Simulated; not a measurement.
**CHClGaNO (SMILES O=C=[N][GaH][Cl]): wB97X/6-31G(d) (spherical functions)**

Aim: the vertical ionisation energy of CHClGaNO at wB97X/6-31G* (spherical functions), from 2 runs. 

Program for the calculation: unnamed code.

153 further runs of the same task are left out: 153 set aside as unsound or not needed. Runs told in other sessions of the task aren't counted.

### 1 The system as given

CHClGaNO has 6 atoms, charge 0, and is taken as a singlet. SMILES: `O=C=[N][GaH][Cl]`. The coordinates come from a PBE0-D4/def2-TZVP relaxation. This is one conformer, not always the lowest.

Bond lengths: O1–C2 1.163 Å, C2–N3 1.203 Å, N3–Ga4 1.824 Å, Ga4–Cl5 2.132 Å, Ga4–H6 1.540 Å. Angles: O1–C2–N3 176.4°, C2–N3–Ga4 142.4°, N3–Ga4–Cl5 115.2°, N3–Ga4–H6 121.8°, Cl5–Ga4–H6 123.0°.

### 2 A single-point energy at wB97X/6-31G(d) (spherical functions)

File molecule.yaml:

```yaml
crystal:
  periodic: [false, false, false]
  atoms:
    - {symbol: O, position_ang: [-0.700200, -2.626600, -0.696700]}
    - {symbol: C, position_ang: [-0.691800, -1.486000, -0.467600]}
    - {symbol: "N", position_ang: [-0.756800, -0.304700, -0.247900]}
    - {symbol: Ga, position_ang: [0.248500, 1.124400, 0.275700]}
    - {symbol: Cl, position_ang: [2.297400, 0.694600, 0.677800]}
    - {symbol: H, position_ang: [-0.354900, 2.534400, 0.412700]}
basis:
  gaussian: {orbitals: 6-31G_st_-spherical.json}
hamiltonian: {xc: {name: wB97X}}
accuracy: high
output: {orbitals: {seedname: orbitals}}
```

The basis set 6-31G* is read from a file made from the Basis Set Exchange's data (not shown).

The run is started by

```
dft run molecule.yaml --threads 1 --pin off --max-ram 3480MiB --events-out events.jsonl --progress --plain --runs-dir runs
```

What it wrote:

```text
Warning: RAYON_NUM_THREADS=1 ignored (pool sized by the plan → 1); use --threads N
Functional definition: wB97X
  name "wB97X"
  parameter omega = 0.3/bohr
  parameter cx = 0.157706
  parameter cx1 = 0.726479
  parameter cx2 = 1.04760
  parameter cx3 = -5.70635
  parameter cx4 = 13.2794
  parameter css1 = -4.33879
  parameter css2 = 18.2308
  parameter css3 = -31.7430
  parameter css4 = 17.2901
  parameter cos1 = 2.37031
  parameter cos2 = -11.3995
  parameter cos3 = 6.58405
  parameter cos4 = -3.78132
  exchange = spin_sum(e_x_unif_sr(omega)*poly(b97_u_x, 1 - cx, cx1, cx2, cx3, cx4)) + cx*exact_x_sr(omega)
      + exact_x_lr(omega)
  correlation = spin_sum(e_c_pw_same_spin*poly(b97_u_same, 1, css1, css2, css3, css4))
      + integral(e_c_pw_opposite_spin*poly(b97_u_opposite, 1, cos1, cos2, cos3, cos4))
1936 factors; integrals over basis functions are off by at most 5.4e-9 eV
382 factors; integrals over basis functions are off by at most 1.6e-9 eV
mean field evaluation 1: about -69479.8988 eV, gradient 5.0e1 eV
mean field evaluation 2: about -69480.2167 eV, gradient 5.3e1 eV
mean field evaluation 4: about -69484.6779 eV, gradient 1.7e0 eV
mean field evaluation 8: about -69484.7967 eV, gradient 2.0e-1 eV
mean field evaluation 16: about -69484.7968 eV, gradient 1.1e-4 eV
mean field -69484.79681359 eV, -2553.5191844127 hartree, gradient 6.1e-8 eV, S^2 0.000000; 0 other end points of the search recorded, 0 dependent functions left out
reference -69484.79680991 eV, -2553.5191842774 hartree; 35, 35 occupied and 59, 59 virtual orbitals, 1936 factors
Total energy: -69484.79680991 eV, -2553.5191842774 hartree
```

Wall time 29 s (1 thread of Arm Neoverse V2, shared host); peak memory 0.59 GiB.

### 3 The doublet cation, same level

File job.yaml:

```yaml
crystal:
  periodic: [false, false, false]
  atoms:
    - {symbol: O, position_ang: [-0.700200, -2.626600, -0.696700]}
    - {symbol: C, position_ang: [-0.691800, -1.486000, -0.467600]}
    - {symbol: "N", position_ang: [-0.756800, -0.304700, -0.247900]}
    - {symbol: Ga, position_ang: [0.248500, 1.124400, 0.275700]}
    - {symbol: Cl, position_ang: [2.297400, 0.694600, 0.677800]}
    - {symbol: H, position_ang: [-0.354900, 2.534400, 0.412700]}
basis:
  gaussian:
    orbitals: 6-31G_st_-spherical.json
total_charge: 1
magnetization:
  spin_polarized: true
  initial_magnetization: 1
hamiltonian:
  xc: {name: wB97X}
accuracy: high
output:
  orbitals: {seedname: orbitals}
```

The basis set 6-31G* is read from a file made from the Basis Set Exchange's data (not shown).

The run is started by

```
dft run job.yaml --threads 1 --pin off --max-ram 3480MiB --events-out events.jsonl --progress --plain --runs-dir runs
```

What it wrote (excerpt; [...] marks lines left out):

```text
Warning: RAYON_NUM_THREADS=1 ignored (pool sized by the plan → 1); use --threads N
[... 2 set-up lines as earlier in the session ...]
[...]
      + exact_x_lr(omega)
[...]
      + integral(e_c_pw_opposite_spin*poly(b97_u_opposite, 1, cos1, cos2, cos3, cos4))
1935 factors; integrals over basis functions are off by at most 5.4e-9 eV
382 factors; integrals over basis functions are off by at most 1.6e-9 eV
[...]
mean field -69473.62788857 eV, -2553.1087339885 hartree, gradient 2.1e-8 eV, S^2 0.776003; 6 other end points of the search recorded, 0 dependent functions left out
reference -69473.62788478 eV, -2553.1087338493 hartree; 35, 34 occupied and 59, 60 virtual orbitals, 1935 factors
Total energy: -69473.62788478 eV, -2553.1087338493 hartree
```

It took 3 min on 1 thread of Arm Neoverse V2, shared host; peak memory 1.1 GiB.

### 4 Results

Level: wB97X/6-31G* (spherical functions).

| quantity | value |
| --- | --- |
| singlet CHClGaNO: total energy | -2553.51918 Eh |
| singlet CHClGaNO: HOMO energy | -11.04 eV |
| singlet CHClGaNO: LUMO energy | 0.06 eV |
| singlet CHClGaNO: HOMO–LUMO gap | 11.10 eV |
| doublet cation: total energy | -2553.10873 Eh |
| doublet cation: HOMO energy (highest over α and β) | -16.58 eV |
| doublet cation: LUMO energy (lowest over α and β) | -11.27 eV |
| doublet cation: ⟨S²⟩ | 0.776 |
| vertical ionisation energy (to the doublet cation) | 11.169 eV |

Removing an electron at fixed nuclei costs 11.17 eV (258 kcal/mol). The negative HOMO energy of the first species, 11.04 eV, lies 0.13 eV below that difference.
